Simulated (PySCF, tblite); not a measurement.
# C₅H₁₀BNS: geometry, infrared bands and NMR shifts

Aim: predict the infrared bands and NMR shifts of C₅H₁₀BNS (`[NH3+][BH2-]Cc1cccs1`).

Programs: tblite 0.8.0 and PySCF 2.14.0, with density-fitted response routines of our own. Each step states its level of theory. These are calculated values for one molecule in the gas phase, unless marked as measured. Atoms are numbered from 0 throughout.

## Step 1: Starting geometry

18 atoms, charge 0, multiplicity 1; geometry from: force field or distance geometry start.

Bonds of the start (Å): N0–B1 1.51, B1–C2 1.62, C2–C3 1.48, C3–C4 1.36, C4–C5 1.35, C5–C6 1.37, C6–S7 1.87, S7–C3 1.88, N0–H8 1.06, N0–H9 1.07, N0–H10 1.04, B1–H11 1.18, B1–H12 1.20, C2–H13 1.09, C2–H14 1.11, C4–H15 1.12, C5–H16 1.12, C6–H17 1.07.

## Step 2: Geometry optimisation with GFN2-xTB

Job settings and geometry (Å):

```
{"job": {"kind": "relax", "xc": "GFN2-xTB", "basis": "xTB"}, "charge": 0, "multiplicity": 1}
N     -2.336300     0.606700    -1.360900
B     -1.795500     0.212500    -0.012300
C     -0.742200    -1.013300    -0.072800
C      0.638700    -0.525600    -0.296200
C      1.537700    -0.218200     0.680300
C      2.756200     0.200100     0.285800
C      3.013600     0.280100    -1.052700
S      1.470200    -0.257900    -1.961100
H     -2.127900     1.627200    -1.540100
H     -3.396500     0.490500    -1.283400
H     -2.044800     0.001000    -2.149900
H     -2.681500    -0.042200     0.730700
H     -1.182400     1.148700     0.431300
H     -0.839400    -1.703500     0.770300
H     -1.030400    -1.565900    -0.994200
H      1.262700    -0.301000     1.765500
H      3.551400     0.481000     1.027200
H      3.937500     0.586200    -1.508800
```

Launch:

```sh
$ OMP_NUM_THREADS=1 python probes_run.py task.json out
```

The driver reads the jobs from task.json and runs them one after another.

Log:

```text
step      E/eV     max force
  0    -629.67901    4.132
  1    -630.28574    2.101
  2    -630.47167    1.007
  3    -630.58364    0.719
  4    -630.63047    0.658
  5    -630.67591    0.434
  6    -630.69732    0.355
  7    -630.71539    0.228
  8    -630.72395    0.226
  9    -630.73036    0.194
 10    -630.73601    0.185
 11    -630.73994    0.157
 12    -630.74206    0.128
 13    -630.74360    0.102
 14    -630.74559    0.142
 15    -630.74780    0.152
 16    -630.74956    0.106
 17    -630.75095    0.093
 18    -630.75261    0.107
 19    -630.75505    0.127
 20    -630.75814    0.133
 21    -630.76098    0.134
 22    -630.76291    0.089
 23    -630.76434    0.100
 24    -630.76585    0.103
 25    -630.76740    0.091
 26    -630.76905    0.094
 27    -630.77125    0.142
 28    -630.77463    0.167
 29    -630.77936    0.150
 30    -630.78427    0.160
 31    -630.78851    0.168
 32    -630.79297    0.197
 33    -630.79934    0.230
 34    -630.80940    0.279
 35    -630.82135    0.304
 36    -630.83163    0.282
 37    -630.84156    0.220
 38    -630.84792    0.321
 39    -630.85340    0.402
 40    -630.86157    0.240
 41    -630.86823    0.168
 42    -630.87135    0.138
 43    -630.87446    0.115
 44    -630.87643    0.106
 45    -630.87819    0.098
 46    -630.87985    0.090
 47    -630.88113    0.075
 48    -630.88197    0.054
 49    -630.88267    0.063
 50    -630.88357    0.063
 51    -630.88462    0.085
 52    -630.88566    0.081
 53    -630.88647    0.052
 54    -630.88692    0.051
 55    -630.88728    0.044
 56    -630.88767    0.044
 57    -630.88798    0.044
 58    -630.88826    0.043
 59    -630.88854    0.044
 60    -630.88883    0.045
 61    -630.88909    0.043
 62    -630.88930    0.041
 63    -630.88952    0.036
 64    -630.88980    0.039
 65    -630.89014    0.051
 66    -630.89053    0.043
 67    -630.89090    0.042
 68    -630.89126    0.044
 69    -630.89164    0.054
 70    -630.89208    0.066
 71    -630.89255    0.056
 72    -630.89296    0.042
 73    -630.89331    0.049
 74    -630.89368    0.053
 75    -630.89411    0.049
 76    -630.89454    0.050
 77    -630.89490    0.049
 78    -630.89524    0.048
 79    -630.89569    0.064
 80    -630.89632    0.067
 81    -630.89702    0.061
 82    -630.89753    0.054
 83    -630.89779    0.033
 84    -630.89796    0.031
 85    -630.89811    0.028
 86    -630.89827    0.026
 87    -630.89843    0.030
 88    -630.89860    0.034
 89    -630.89880    0.029
 90    -630.89901    0.031
 91    -630.89919    0.030
 92    -630.89935    0.033
 93    -630.89956    0.043
 94    -630.89987    0.042
 95    -630.90037    0.047
 96    -630.90089    0.041
 97    -630.90134    0.042
 98    -630.90173    0.044
 99    -630.90216    0.050
100    -630.90269    0.055
101    -630.90345    0.072
102    -630.90443    0.091
103    -630.90563    0.070
104    -630.90669    0.085
105    -630.90755    0.063
106    -630.90771    0.085
107    -630.90836    0.050
108    -630.90861    0.038
109    -630.90894    0.027
110    -630.90925    0.036
111    -630.90946    0.039
112    -630.90968    0.030
113    -630.90984    0.031
114    -630.91008    0.043
115    -630.91041    0.046
116    -630.91081    0.046
117    -630.91119    0.046
118    -630.91155    0.044
119    -630.91191    0.061
120    -630.91227    0.070
121    -630.91286    0.080
122    -630.91365    0.080
123    -630.91475    0.070
124    -630.91543    0.105
125    -630.91634    0.087
126    -630.91699    0.142
127    -630.91810    0.052
128    -630.91881    0.069
129    -630.91981    0.075
130    -630.92097    0.104
131    -630.92302    0.111
132    -630.92486    0.194
133    -630.92779    0.219
134    -630.93110    0.217
135    -630.93468    0.179
136    -630.93125    0.511
137    -630.93879    0.083
138    -630.94100    0.080
139    -630.93994    0.471
140    -630.94530    0.130
141    -630.94697    0.076
142    -630.94417    0.494
143    -630.94983    0.065
144    -630.95132    0.074
145    -630.95002    0.416
146    -630.95558    0.072
147    -630.95737    0.068
148    -630.95641    0.309
149    -630.96039    0.090
150    -630.96139    0.096
151    -630.96296    0.137
152    -630.96418    0.090
153    -630.96493    0.052
154    -630.96574    0.046
155    -630.96604    0.045
156    -630.96635    0.056
157    -630.96656    0.055
158    -630.96675    0.047
159    -630.96695    0.047
160    -630.96718    0.037
161    -630.96737    0.039
162    -630.96748    0.030
163    -630.96755    0.034
164    -630.96764    0.036
165    -630.96776    0.040
166    -630.96793    0.044
167    -630.96811    0.043
168    -630.96826    0.035
169    -630.96840    0.027
170    -630.96856    0.024
171    -630.96873    0.031
172    -630.96887    0.030
173    -630.96897    0.033
174    -630.96905    0.022
175    -630.96912    0.023
176    -630.96919    0.019
177    -630.96924    0.021
178    -630.96930    0.018
179    -630.96934    0.010
```

Step by step: (not every step is listed)

```csv
step,energy from step 0 (eV),largest force (eV/Å)
0,0.0000,4.1322
1,-0.6067,2.1006
2,-0.7927,1.0072
3,-0.9046,0.7190
4,-0.9515,0.6584
5,-0.9969,0.4337
6,-1.0183,0.3547
7,-1.0364,0.2280
8,-1.0449,0.2258
24,-1.0868,0.1035
40,-1.1826,0.2403
56,-1.2087,0.0440
72,-1.2140,0.0417
88,-1.2196,0.0335
104,-1.2277,0.0848
120,-1.2333,0.0698
136,-1.2522,0.5109
152,-1.2852,0.0904
168,-1.2893,0.0352
174,-1.2900,0.0220
175,-1.2901,0.0234
176,-1.2902,0.0188
177,-1.2902,0.0210
178,-1.2903,0.0177
179,-1.2903,0.0099
```

Close pairs (by a distance rule), those that changed most:

```csv
bond,before (Å),after (Å),change (Å)
C6–S7,1.870,1.728,-0.142
N0–B1,1.506,1.635,+0.130
C3–S7,1.880,1.753,-0.128
C4–C5,1.347,1.416,+0.068
N0–H9,1.069,1.013,-0.056
C4–H15,1.123,1.075,-0.047
C5–H16,1.123,1.076,-0.047
N0–H8,1.057,1.021,-0.036
```

The next job starts from the end point, and lists it.

## Step 3: Harmonic vibrations with GFN2-xTB

Job settings and geometry (Å):

```
{"job": {"kind": "ir", "xc": "GFN2-xTB", "basis": "xTB"}, "charge": 0, "multiplicity": 1}
N     -1.928642     0.660958    -1.449003
B     -1.928597     0.077694     0.078671
C     -0.782837    -1.107482     0.079068
C      0.575005    -0.574133    -0.144990
C      1.521799    -0.215277     0.762537
C      2.686947     0.348285     0.189371
C      2.631753     0.423778    -1.160364
S      1.141606    -0.209668    -1.762902
H     -0.959769     0.869794    -1.694378
H     -2.498682     1.496402    -1.514116
H     -2.280056    -0.050633    -2.080902
H     -3.015636    -0.360801     0.279366
H     -1.640885     0.989873     0.785858
H     -0.797456    -1.613903     1.043853
H     -1.015498    -1.852538    -0.685180
H      1.391015    -0.350964     1.821149
H      3.533196     0.679727     0.766055
H      3.357978     0.795206    -1.855268
```

Log:

```text
mode    cm-1     km/mol
  1      52.3     13.46
  2     119.8     21.60
  3     130.6      3.53
  4     198.2      7.25
  5     243.9     23.49
  6     285.7      3.78
  7     350.9     15.68
  8     466.4      1.42
  9     517.8      1.25
 10     557.9      1.15
 11     647.8     17.12
 12     655.9     14.09
 13     680.8      9.79
 14     701.0     28.57
 15     716.5      9.62
 16     725.1      3.79
 17     802.6      6.05
 18     816.0     13.30
 19     831.6     19.05
 20     847.8      0.22
 21     858.3     21.02
 22     950.8     47.38
 23    1005.2     56.05
 24    1051.6     41.26
 25    1074.0      1.48
 26    1086.1     94.67
 27    1114.6     91.59
 28    1177.3     12.65
 29    1208.3      1.81
 30    1223.5    118.79
 31    1239.9     33.36
 32    1248.9    187.14
 33    1338.6      9.85
 34    1473.6     48.75
 35    1481.6     33.39
 36    1492.1     28.31
 37    1496.3     74.78
 38    1577.7     22.94
 39    2472.8    257.19
 40    2479.8    213.60
 41    2957.7     65.78
 42    3004.7     40.86
 43    3114.1     28.82
 44    3132.5     36.24
 45    3161.8     16.06
 46    3298.3    103.71
 47    3426.9     16.00
 48    3447.0     13.19
```

The strongest bands and the atoms that carry them (share of the mass-weighted mode):

```csv
cm⁻¹,km/mol,atoms
1086,94.7,"H12 19 %, H15 16 %, H11 16 %, H16 14 %"
1115,91.6,"H12 19 %, H14 19 %, H15 16 %, H11 12 %"
1224,118.8,"H14 30 %, C2 15 %, H13 14 %, H12 11 %"
1249,187.1,"H8 22 %, H10 18 %, H9 17 %, H12 15 %"
1496,74.8,"H10 47 %, H8 24 %, H9 13 %"
2473,257.2,"H11 52 %, H12 38 %, B1 10 %"
2480,213.6,"H12 55 %, H11 41 %"
3298,103.7,H8 94 %
```

## Step 4: Shielding tensors: PBE0/pcSseg-1

The job, as its differences from that of step 3:

```diff
@@ -1,2 +1,2 @@
-{"job": {"kind": "ir", "xc": "GFN2-xTB", "basis": "xTB"}, "charge": 0, "multiplicity": 1}
+{"job": {"kind": "nmr", "xc": "PBE0", "basis": "pcSseg-1"}, "charge": 0, "multiplicity": 1}
 N     -1.928642     0.660958    -1.449003
```

Method: GIAO PBE0/pcSseg-1 NMR shielding, non-relativistic, gas phase.

Log:

```text
coarse grid: 15408 points
cycle   1  E = -673.6978887660  dE =  1.234e+00  |g| = 5.119e-01  |ddm| = 3.989e+00
cycle   2  E = -673.6733863466  dE =  2.450e-02  |g| = 6.017e-01  |ddm| = 1.386e+00
cycle   3  E = -673.7736461881  dE = -1.003e-01  |g| = 1.222e-01  |ddm| = 8.435e-01
cycle   4  E = -673.7774951635  dE = -3.849e-03  |g| = 4.485e-02  |ddm| = 1.885e-01
cycle   5  E = -673.7779829106  dE = -4.877e-04  |g| = 1.352e-02  |ddm| = 5.095e-02
cycle   6  E = -673.7780250464  dE = -4.214e-05  |g| = 4.907e-03  |ddm| = 1.844e-02
cycle   7  E = -673.7780307238  dE = -5.677e-06  |g| = 1.943e-03  |ddm| = 6.787e-03
final grid: 143712 points
cycle   8  E = -673.8226985878  dE = -4.157e-05  |g| = 1.155e-02  |ddm| = 3.854e-02
cycle   9  E = -673.8226608174  dE =  3.777e-05  |g| = 1.667e-02  |ddm| = 2.829e-02
cycle  10  E = -673.8227311980  dE = -7.038e-05  |g| = 2.538e-03  |ddm| = 1.870e-02
cycle  11  E = -673.8227328900  dE = -1.692e-06  |g| = 3.921e-04  |ddm| = 2.720e-03
cycle  12  E = -673.8227329285  dE = -3.850e-08  |g| = 1.321e-04  |ddm| = 5.793e-04
cycle  13  E = -673.8227329328  dE = -4.364e-09  |g| = 4.155e-05  |ddm| = 1.991e-04
cycle  14  E = -673.8227329332  dE = -3.658e-10  |g| = 1.550e-05  |ddm| = 4.846e-05
converged SCF energy = -673.8227329332

GIAO shielding tensors (ppm)
atom      isotropic    diamagn.    paramagn.     s11        s22        s33       span
  0 N      223.913     316.707     -92.794    206.287    225.866    239.588     33.300
  1 B      119.929     188.066     -68.137    111.226    121.064    127.496     16.269
  2 C      159.138     245.024     -85.885    144.799    158.228    174.388     29.589
  3 C       21.411     264.180    -242.770    -62.560      4.633    122.160    184.720
  4 C       61.898     249.226    -187.327    -14.195     59.483    140.406    154.601
  5 C       52.192     253.914    -201.722    -32.717     41.154    148.139    180.856
  6 C       62.898     262.454    -199.556    -18.819     68.958    138.554    157.373
  7 S      297.878    1059.005    -761.127    149.398    347.196    397.040    247.642
  8 H       26.725      31.380      -4.655     16.806     23.165     40.204     23.398
  9 H       29.018      27.570       1.448     22.212     24.368     40.473     18.262
 10 H       29.459      28.929       0.530     24.672     24.807     38.899     14.227
 11 H       29.475      30.450      -0.975     25.681     29.552     33.192      7.511
 12 H       29.994      30.341      -0.348     26.087     29.970     33.924      7.837
 13 H       28.949      30.848      -1.899     23.533     28.251     35.063     11.530
 14 H       30.196      31.189      -0.993     25.654     28.999     35.936     10.283
 15 H       24.861      32.786      -7.924     21.609     24.398     28.576      6.967
 16 H       24.577      30.008      -5.431     21.772     24.393     27.566      5.794
 17 H       25.105      31.061      -5.957     21.870     24.774     28.670      6.800
```

Wall time 64 s (1 thread of Arm Neoverse N1, shared host); peak memory 0.9 GiB.

The references, computed at this level on geometries of the same kind, shield at (ppm): 1H TMS 31.72, 13C TMS 186.9, 15N NH3 267.7, 11B BF3·OEt2 100.1, 33S CS2 504. Their shielding less the atom's gives the shift. The references are single molecules in the gas phase, so shifts against H2O, NH3, PH3, H3PO4 or CFCl3 are not on the usual liquid scales and can be off by tens of ppm. Atoms listed in one row are averaged.

```csv
atoms,environment,σ (ppm),δ (ppm),δ scaled to CDCl3
C3,substituted aromatic carbon next to the ring sulfur,21.4,165.5,155.2
C5,aromatic CH,52.2,134.7,129.6
C4,aromatic CH,61.9,125.0,120.1
C6,aromatic CH next to the ring sulfur,62.9,124.0,114.7
C2,"sp3 CH2 bonded to B, on an aromatic ring",159.1,27.8,25.2
H16,hydrogen on an aromatic CH,24.58,7.14,6.84
H15,hydrogen on an aromatic CH,24.86,6.86,6.57
H17,hydrogen on an aromatic CH next to the ring sulfur,25.10,6.61,6.34
"H8, H9, H10",hydrogen on a donor nitrogen of a Lewis adduct,28.40,3.32,–
"H13, H14","hydrogen on an sp3 CH2 bonded to B, on an aromatic ring",29.57,2.14,2.13
"H11, H12","hydrogen on a boron bonded to C, N",29.73,1.98,–
N0,donor nitrogen of a Lewis adduct,223.9,43.8,–
B1,"boron bonded to C, N, 2 H",119.9,-19.9,–
S7,aromatic ring sulfur,298,206,–
```

The scaled column applies a straight-line fit of computed shieldings to shifts measured in CDCl3, with any fitted terms for Cl, Br or S neighbours (root-mean-square error 0.16 ppm for H, 1.9 ppm for C).

Charges from the same density, by scheme (e):

```csv
atoms,Mulliken,IAO,Hirshfeld,ESP fit
N0,-0.34,-0.43,-0.09,-0.60
B1,0.04,-0.20,-0.03,0.56
C2,-0.25,-0.39,-0.15,-0.57
C3,-0.44,-0.10,-0.01,0.07
C4,0.00,-0.21,-0.09,-0.08
C5,-0.05,-0.17,-0.07,-0.32
C6,-0.26,-0.34,-0.10,-0.20
S7,0.15,0.25,0.08,-0.06
```

Mayer bond orders: N0–B1 0.61, B1–C2 0.88, C2–C3 1.04, C3–C4 1.59, C4–C5 1.25, C5–C6 1.61, C6–S7 1.11, S7–C3 1.11.

Ring of atoms C3, C4, C5, C6, S7: NICS(0) -11.6, NICS(1) -10.3, NICS(1)zz -23.9 ppm (means of both faces).

## Step 5: Summary of results

| quantity | value |
| --- | --- |
| strongest single infrared mode (GFN2-xTB) | 2473 cm⁻¹, 257 km/mol |
| zero-point energy (GFN2-xTB) | 90.0 kcal/mol |
| 13C shifts against TMS (PBE0/pcSseg-1) | 165.5, 134.7, 125.0, 124.0, 27.8 ppm |
| 1H shifts against TMS (PBE0/pcSseg-1, means over atoms taken as alike) | 7.14, 6.86, 6.61, 3.32, 2.14, 1.98 ppm |
| 15N shifts against NH3 (PBE0/pcSseg-1) | 43.8 ppm |
| 11B shifts against BF3·OEt2 (PBE0/pcSseg-1) | -19.9 ppm |
| 33S shifts against CS2 (PBE0/pcSseg-1) | 206 ppm |

What this shows: Over 179 steps the energy fell by 1.290 eV; of the close pairs, C6–S7 changed most, 1.870 to 1.728 Å. No mode is imaginary among the 48: a minimum at this level. The strongest single mode, at 2473 cm⁻¹, moves mainly H11 and H12. GFN2-xTB is a fitted tight-binding method: band positions and strengths are rough. Its intensities can rank the bands wrongly. At PBE0/pcSseg-1: The widest tensor belongs to S7: span 248 ppm, with a paramagnetic part of -761 ppm. NICS(1)zz of -24 ppm above the planar ring from C3 marks a diatropic (aromatic) ring current.
